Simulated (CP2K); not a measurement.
# IPEA1-xTB run of CH4BF2GaO (SMILES FCO[BH][GaH][F])

Aim: the energy change on altering one bond length of CH4BF2GaO at IPEA1-xTB, from 2 runs. 

Program for the calculation: CP2K 2026.2.

2 further runs of the same task are left out: 2 set aside as unsound or not needed.

## (1) The structure to begin with

CH4BF2GaO has 10 atoms, charge 0, and is taken as a singlet. SMILES: `FCO[BH][GaH][F]`. Geometry: a GFN2-xTB relaxation, a rough one for these elements and not checked as a minimum. This is one conformer, not always the lowest.

Bond lengths: F1–C2 1.397 Å, C2–O3 1.365 Å, O3–B4 1.331 Å, B4–Ga5 2.118 Å, Ga5–F6 1.792 Å, C2–H7 1.098 Å, C2–H8 1.098 Å, B4–H9 1.172 Å, Ga5–H10 1.579 Å. Some angles: F1–C2–O3 111.5°, C2–O3–B4 126.5°, O3–B4–Ga5 114.1°, B4–Ga5–F6 105.5°, F1–C2–H7 105.8°, F1–C2–H8 106.1°, O3–C2–H7 111.3°, O3–C2–H8 110.0°, O3–B4–H9 113.3°, Ga5–B4–H9 132.4°.

## (2) The energy at IPEA1-xTB

The input, molecule.xyz:

```xyz
10

F     -1.376120     0.036250     0.376330
C     -0.492510    -0.770330     1.098400
O      0.530000    -1.220520     0.314060
B      1.012740    -0.626690    -0.775090
Ga     0.103580     1.233250    -1.221780
F      0.440340     2.281450     0.191740
H     -0.119880    -0.144350     1.919900
H     -1.085360    -1.618810     1.465650
H      1.914490    -1.200870    -1.256010
H     -0.927280     2.030610    -2.113200
```

The input, mol.inp:

```
&GLOBAL
  PROJECT mol
  RUN_TYPE ENERGY
  PRINT_LEVEL MEDIUM
&END GLOBAL

&FORCE_EVAL
  METHOD QUICKSTEP
  &DFT
    ! Quickstep
    &QS
      METHOD XTB
      EPS_DEFAULT 1.0E-10
      &XTB
        GFN_TYPE TBLITE
        &TBLITE
          METHOD IPEA1
        &END TBLITE
        CHECK_ATOMIC_CHARGES F
      &END XTB
    &END QS
    ! isolated system
    &POISSON
      PERIODIC NONE
      POISSON_SOLVER ANALYTIC
    &END POISSON
    &SCF
      SCF_GUESS ATOMIC
      EPS_SCF 1.0E-07
      MAX_SCF 150
      ADDED_MOS 4
      &DIAGONALIZATION
        ALGORITHM STANDARD
      &END DIAGONALIZATION
      &MIXING
        METHOD DIRECT_P_MIXING
        ALPHA 0.4
      &END MIXING
      &SMEAR ON
        METHOD FERMI_DIRAC
        ELECTRONIC_TEMPERATURE [K] 300
      &END SMEAR
    &END SCF
    ! extra output
    &PRINT
      &MOMENTS
        PERIODIC F
        REFERENCE COM
        MAX_MOMENT 1
      &END MOMENTS
      &MO ON
        ENERGIES T
        OCCUPATION_NUMBERS T
        NDIGITS 6
        &EACH
          QS_SCF 0
        &END EACH
        ADD_LAST NUMERIC
      &END MO
      &HIRSHFELD OFF
      &END HIRSHFELD
    &END PRINT
  &END DFT
  ! atoms, cell and kinds
  &SUBSYS
    ! box in angstrom
    &CELL
      ABC 19.3 19.9 20
      PERIODIC NONE
    &END CELL
    &TOPOLOGY
      COORD_FILE_NAME molecule.xyz
      COORD_FILE_FORMAT XYZ
      &CENTER_COORDINATES
      &END CENTER_COORDINATES
    &END TOPOLOGY
  &END SUBSYS
&END FORCE_EVAL
```

Started as:

```bash
OMP_NUM_THREADS=1 cp2k.psmp mol.inp > mol.out
```

Standard output:

```text
CP2K| version string:                                       CP2K version 2026.2
[...]
 GLOBAL| Method name                                                        CP2K
[...]
 GLOBAL| Run type                                                         ENERGY
[...]
                             - Atoms:                                         10
[...]
                             - Spherical basis functions:                     42
[...]
 Number of electrons:                                                         34
[...]
  *** SCF run converged in    17 steps ***
[...]
  Fermi energy:                                                -0.30518869977675
[...]
 TB_DIPOLE| Moment [Debye]         -0.87962222      -3.34674458       0.70429221
 TB_DIPOLE| Derivative [a.u.]       0.00000000       0.00000000       0.00000000
[...]
 ENERGY| Total FORCE_EVAL ( QS ) energy [hartree]            -23.361667264168148
[...]
```

Wall time 0.48 s (1 thread of Arm Neoverse N1, shared host); peak memory 0.14 GiB.

## (3) The distorted shape at the same level

The input, molecule.xyz:

```xyz
10

F     -1.273064    -0.043463     0.465446
C     -0.389454    -0.850043     1.187516
O      0.633056    -1.300233     0.403176
B      1.115796    -0.706403    -0.685974
Ga     0.206636     1.153537    -1.132664
F      0.543396     2.201737     0.280856
H     -0.016824    -0.224063     2.009016
H     -0.982304    -1.698523     1.554766
H      2.017546    -1.280583    -1.166894
H     -0.927280     2.030610    -2.113200
```

The input, molecule.inp:

```
&GLOBAL
  PROJECT molecule
  RUN_TYPE ENERGY
  PRINT_LEVEL MEDIUM
&END GLOBAL

&FORCE_EVAL
  METHOD Quickstep
  &DFT
    &QS
      METHOD XTB
      EPS_DEFAULT 1.0E-10
      &XTB
        GFN_TYPE TBLITE
        &TBLITE
          METHOD IPEA1
        &END TBLITE
        CHECK_ATOMIC_CHARGES F
      &END XTB
    &END QS
    &POISSON
      PERIODIC NONE
      POISSON_SOLVER ANALYTIC
    &END POISSON
    &SCF
      SCF_GUESS ATOMIC
      EPS_SCF 1.0E-07
      MAX_SCF 150
      ADDED_MOS 4
      &DIAGONALIZATION
        ALGORITHM STANDARD
      &END DIAGONALIZATION
      &MIXING
        METHOD DIRECT_P_MIXING
        ALPHA 0.4
      &END MIXING
      &SMEAR ON
        METHOD FERMI_DIRAC
        ELECTRONIC_TEMPERATURE [K] 300
      &END SMEAR
    &END SCF
    &PRINT
      &MOMENTS
        PERIODIC F
        REFERENCE COM
        MAX_MOMENT 1
      &END MOMENTS
      &MO ON
        ENERGIES T
        OCCUPATION_NUMBERS T
        NDIGITS 6
        &EACH
          QS_SCF 0
        &END EACH
        ADD_LAST NUMERIC
      &END MO
      &HIRSHFELD OFF
      &END HIRSHFELD
    &END PRINT
  &END DFT
  &SUBSYS
    &CELL
      ABC 19.3 19.9 20.1
      PERIODIC NONE
    &END CELL
    &TOPOLOGY
      COORD_FILE_NAME molecule.xyz
      COORD_FILE_FORMAT XYZ
      &CENTER_COORDINATES
      &END CENTER_COORDINATES
    &END TOPOLOGY
  &END SUBSYS
&END FORCE_EVAL
```

Started as:

```bash
OMP_NUM_THREADS=1 cp2k.psmp molecule.inp > molecule.out
```

Standard output:

```text
CP2K| version string:                                       CP2K version 2026.2
[...]
 GLOBAL| Method name                                                        CP2K
[...]
 GLOBAL| Run type                                                         ENERGY
[...]
                             - Atoms:                                         10
[...]
                             - Spherical basis functions:                     42
[...]
 Number of electrons:                                                         34
[...]
  *** SCF run converged in    17 steps ***
[...]
  Fermi energy:                                                -0.30581778504799
[...]
 TB_DIPOLE| Moment [Debye]         -0.73149409      -3.52179854       0.79808614
 TB_DIPOLE| Derivative [a.u.]       0.00000000       0.00000000       0.00000000
[...]
 ENERGY| Total FORCE_EVAL ( QS ) energy [hartree]            -23.350208896343091
[...]
```

It took 0.47 s on 1 thread of Arm Neoverse N1, shared host; peak memory 0.14 GiB.

## (4) What came out

At IPEA1-xTB:

| quantity | value |
| --- | --- |
| first shape: total energy | -23.36167 Eh |
| first shape: dipole moment (from atomic charges alone) | 3.53 D |
| first shape: HOMO energy | -12.39 eV |
| first shape: LUMO energy | -7.43 eV |
| first shape: HOMO–LUMO gap | 4.96 eV |
| distorted shape: total energy | -23.35021 Eh |
| distorted shape: dipole moment (from atomic charges alone) | 3.68 D |
| distorted shape: HOMO energy | -12.38 eV |
| distorted shape: LUMO energy | -7.44 eV |
| distorted shape: HOMO–LUMO gap | 4.94 eV |
| energy change with the Ga5–H10 bond stretched from 1.579 to 1.737 Å | 0.312 eV |

With the Ga5–H10 bond stretched from 1.579 to 1.737 Å the energy rises by 0.31 eV (30.1 kJ/mol). The first shape isn't relaxed at this level, so the change isn't measured from a minimum. The dipole (first shape) comes from point charges on the atoms alone, without atomic dipoles, so it is partial. The dipole (distorted shape) comes from point charges on the atoms alone, without atomic dipoles, so it is partial.
